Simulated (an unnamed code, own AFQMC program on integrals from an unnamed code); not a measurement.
# The phosphorus atom (quartet): AFQMC on the coupled-cluster ladder, def2-TZVPP, part 2 of 2

unnamed code, Gaussian basis, and an in-house AFQMC program on its integrals; all values are calculated; def2-TZVPP, frozen cores. The steps go on from the part before.

## Step 14: Phaseless AFQMC, CISD trial on UHF

It reads the integrals that the CCSD(T) run on this determinant wrote.

Launch:

```sh
$ afqmc ham --method phaseless --trial cisd --walkers 4000 --populations 20 --least-time 60 --time-step 0.005 --steps-per-block 50 --equilibration-blocks 28 --max-blocks 4000 --target-error 8e-05 --factor-cut 1e-05 --start spin_pure --seed 6390 --release-times 0.24,0.5,1,1.5 --release-step 0.02 --release-every 3 --taylor-order 6
```

Output:

```text
orbitals 37  electrons 4 1  factors 238 of 244
reference energy -340.70986260 Eh
CCSD correlation -0.10112725 Eh in 8 cycles, weight of the determinant in the CISD state 0.9361
energy of the start -340.810999 Eh
 block  time / (1/Eh)  mean weight  energy / Eh
     1     0.250  0.9999  -340.811214
     2     0.500  0.9999  -340.812009
     3     0.750  1.0001  -340.812707
     4     1.000  1.0001  -340.813513
     5     1.250  0.9997  -340.814134
     6     1.500  1.0000  -340.814449
     7     1.750  1.0000  -340.814855
     8     2.000  0.9999  -340.814988
     9     2.250  1.0001  -340.815383
    10     2.500  1.0002  -340.815536
    11     2.750  1.0000  -340.815460
    12     3.000  1.0000  -340.815571
    13     3.250  1.0002  -340.815525
    14     3.500  1.0000  -340.815465
    15     3.750  1.0001  -340.815603
    16     4.000  1.0000  -340.815384
    17     4.250  0.9999  -340.815323
    18     4.500  0.9997  -340.815694
    19     4.750  0.9999  -340.815766
    20     5.000  0.9999  -340.815694
    21     5.250  1.0001  -340.815732
    22     5.500  1.0002  -340.815844
    23     5.750  1.0000  -340.815720
    24     6.000  1.0001  -340.815617
    25     6.250  0.9999  -340.815435
    26     6.500  0.9999  -340.815561
    27     6.750  1.0001  -340.815600
    28     7.000  0.9999  -340.815745
    29     7.250  1.0002  -340.815907
    30     7.500  1.0001  -340.815784
    31     7.750  1.0000  -340.815812
    32     8.000  1.0001  -340.815643
    33     8.250  1.0001  -340.816011
    34     8.500  1.0001  -340.815581
    35     8.750  0.9999  -340.815670
    36     9.000  0.9999  -340.815702
    37     9.250  1.0000  -340.815422
    38     9.500  0.9999  -340.815512
    39     9.750  1.0001  -340.815451
    40    10.000  1.0001  -340.815427
    41    10.250  1.0001  -340.815758
    42    10.500  0.9998  -340.815971
    43    10.750  1.0000  -340.816061
    44    11.000  1.0000  -340.816095
    45    11.250  1.0000  -340.815798
    46    11.500  0.9998  -340.815865
    47    11.750  1.0003  -340.815854
    48    12.000  0.9999  -340.815706
    49    12.250  1.0000  -340.815880
    50    12.500  0.9999  -340.815743
    51    12.750  0.9999  -340.815637
    52    13.000  1.0002  -340.815682
    53    13.250  1.0002  -340.815907
    54    13.500  0.9999  -340.815883
    55    13.750  1.0000  -340.815778
    56    14.000  0.9999  -340.815814
    57    14.250  1.0000  -340.815770
    58    14.500  1.0000  -340.815765
    59    14.750  0.9999  -340.815736
    60    15.000  0.9999  -340.815725
    61    15.250  0.9998  -340.815410
    62    15.500  1.0001  -340.815526
    63    15.750  1.0001  -340.815453
    64    16.000  0.9999  -340.815427
    65    16.250  1.0001  -340.815499
    66    16.500  1.0000  -340.815491
    67    16.750  0.9998  -340.815346
    68    17.000  0.9999  -340.815640
    69    17.250  0.9998  -340.815750
    70    17.500  1.0001  -340.815884
    71    17.750  1.0000  -340.815899
    72    18.000  1.0000  -340.815742
    73    18.250  1.0001  -340.815517
    74    18.500  1.0001  -340.815603
    75    18.750  1.0003  -340.815420
    76    19.000  1.0001  -340.815336
    77    19.250  1.0000  -340.815330
    78    19.500  1.0001  -340.815520
error from the spread of 20 populations
released: time / (1/Eh)  energy / Eh  error  mean overlap
  0.24  -340.814207  0.001508  0.9994
  0.50  -340.815740  0.000042  0.9989
  1.00  -340.815779  0.000037  0.9987
  1.50  -340.815741  0.000034  0.9985
energy -340.815683 +/- 0.000055 Eh
```

Hardware: 1 × NVIDIA H100 80GB HBM3 with 2 threads of AMD EPYC 7R13 (Zen 3), shared host.

Energy -9274.0672 ± 0.0015 eV. Caveats: constraint bias not in the error.

## Step 15: Phaseless AFQMC, single-determinant trial on UHF

It reads the integrals that the CCSD(T) run on this determinant wrote.

Launch:

```sh
$ afqmc ham --method phaseless --trial hf --walkers 4000 --populations 20 --least-time 40 --time-step 0.005 --steps-per-block 20 --equilibration-blocks 112 --max-blocks 4000 --target-error 0.00042 --factor-cut 1e-05 --start spin_pure --seed 9138 --taylor-order 6
```

Output:

```text
orbitals 37  electrons 4 1  factors 238 of 244
reference energy -340.70986260 Eh
CCSD correlation -0.10112725 Eh in 8 cycles, weight of the determinant in the CISD state 0.9361
energy of the start -340.709863 Eh
 block  time / (1/Eh)  mean weight  energy / Eh
     1     0.100  1.0004  -340.726991
     2     0.200  1.0005  -340.740486
     3     0.300  1.0005  -340.751627
     4     0.400  1.0004  -340.761119
     5     0.500  1.0006  -340.768290
     6     0.600  1.0004  -340.774357
     7     0.700  1.0004  -340.780150
     8     0.800  1.0005  -340.785154
     9     0.900  1.0004  -340.789444
    10     1.000  1.0003  -340.791332
    13     1.300  1.0001  -340.800034
    19     1.900  0.9999  -340.808969
    25     2.500  1.0000  -340.810500
    31     3.100  1.0001  -340.813949
    37     3.700  1.0000  -340.814971
    43     4.300  1.0001  -340.814073
    49     4.900  1.0000  -340.812094
    55     5.500  1.0001  -340.814358
    61     6.100  1.0001  -340.815582
    67     6.700  0.9999  -340.815091
    73     7.300  0.9999  -340.818165
    79     7.900  0.9998  -340.816072
    85     8.500  0.9998  -340.815823
    91     9.100  1.0001  -340.816217
    97     9.700  1.0000  -340.814829
   103    10.300  1.0000  -340.816456
   109    10.900  0.9999  -340.814507
   115    11.500  0.9999  -340.813490
   121    12.100  1.0001  -340.817845
   127    12.700  0.9999  -340.817292
   133    13.300  1.0001  -340.816846
   139    13.900  0.9999  -340.817785
   145    14.500  0.9995  -340.815033
   151    15.100  1.0001  -340.813401
   157    15.700  0.9999  -340.812196
   163    16.300  1.0000  -340.815422
   169    16.900  1.0000  -340.815285
   175    17.500  1.0001  -340.816520
   181    18.100  1.0000  -340.817855
   187    18.700  0.9997  -340.819451
   193    19.300  0.9997  -340.817550
   199    19.900  0.9998  -340.815930
   205    20.500  1.0000  -340.816515
   211    21.100  1.0000  -340.816326
   217    21.700  0.9999  -340.813111
   223    22.300  0.9998  -340.815018
   229    22.900  0.9998  -340.813251
   235    23.500  1.0000  -340.813074
   241    24.100  1.0003  -340.814315
   247    24.700  1.0000  -340.816068
   253    25.300  0.9999  -340.816052
   259    25.900  0.9998  -340.815865
error from the spread of 20 populations
energy -340.815573 +/- 0.000403 Eh
```

Energy -9274.0642 ± 0.0110 eV. Caveats: constraint bias not in the error.

## Step 16: Free-projection AFQMC, CISD trial on UHF

It reads the integrals that the CCSD(T) run on this determinant wrote.

Launch:

```sh
$ afqmc ham --method free --trial cisd --walkers 4000 --time-step 0.03 --max-blocks 4000 --target-error 0.00017 --factor-cut 1e-05 --seed 3270 --times 0,0.3,0.6,1.2,1.8,2.4,3.6,4.8,6 --taylor-order 8
```

Output:

```text
orbitals 37  electrons 4 1  factors 238 of 244
reference energy -340.70986260 Eh
CCSD correlation -0.10112725 Eh in 8 cycles, weight of the determinant in the CISD state 0.9361
repeat  energy at the last time / Eh  error
    10  -340.815754  0.000103
    20  -340.815783  0.000062
    30  -340.815790  0.000044
time / (1/Eh)  energy / Eh  error  mean overlap
  0.00  -340.810986  0.000003  1.0683
  0.30  -340.813633  0.000013  1.0679
  0.60  -340.814713  0.000017  1.0682
  1.20  -340.815438  0.000017  1.0716
  1.80  -340.815665  0.000018  1.0729
  2.40  -340.815693  0.000021  1.0741
  3.60  -340.815765  0.000025  1.0771
  4.80  -340.815816  0.000029  1.0796
  6.00  -340.815787  0.000043  1.0836
energy -340.815787 +/- 0.000043 Eh
```

Energy -9274.0700 ± 0.0012 eV. Caveats: remainder of the start not in the error.

## Step 17: All levels side by side

The full CI on restricted orbitals is not used as the yardstick for these unrestricted rows.

On the UHF determinant, counted from CCSDTQ (a yardstick, not exact):

| level | energy (eV) | from CCSDTQ (meV) | statistical error (meV) |
| --- | --- | --- | --- |
| HF | -9271.1877 | +2882.0 |  |
| MP2 | -9273.4504 | +619.2 |  |
| CCSD | -9273.9395 | +130.2 |  |
| CCSD(T) | -9274.0443 | +25.4 |  |
| CCSDT(Q) | -9274.0691 | +0.6 |  |
| CCSDTQ | -9274.0697 | 0.0 |  |
| Phaseless AFQMC, CISD trial, step 0.005, 4000 walkers | -9274.0672 | +2.5 | 1.5 |
| Phaseless AFQMC, single-determinant trial, step 0.005, 4000 walkers | -9274.0642 | +5.5 | 11.0 |
| Free-projection AFQMC, CISD trial, step 0.03, 4000 walkers | -9274.0700 | -0.3 | 1.2 |

The functionals' totals stand on their own zeros and serve differences with other points: PBE -9281.885 eV; r2SCAN -9285.557 eV; PBE0 -9282.758 eV; B3LYP -9286.718 eV; wB97M-V -9285.652 eV; B2PLYP -9282.987 eV.

## Step 18: Outcome

What follows sums up all 2 parts.

| quantity | value |
| --- | --- |
| CCSD(T) on UHF from CCSDTQ | +25.4 meV |
| Phaseless AFQMC, CISD trial on UHF from CCSDTQ | +2.5 ± 1.5 meV |
| Phaseless AFQMC, single-determinant trial on UHF from CCSDTQ | +5.5 ± 11.0 meV |
| Free-projection AFQMC, CISD trial on UHF from CCSDTQ | -0.3 ± 1.2 meV |

What this shows: On UHF the phaseless walk with the CISD trial lies +2.5 meV from CCSDTQ, within three error bars. Free projection has no constraint; at the last time it gives -0.3 ± 1.2 meV, and from a start that isn't spin pure other spins can mix in. Error bars are statistical and leave out the constraint, the time step and what remains of the start.
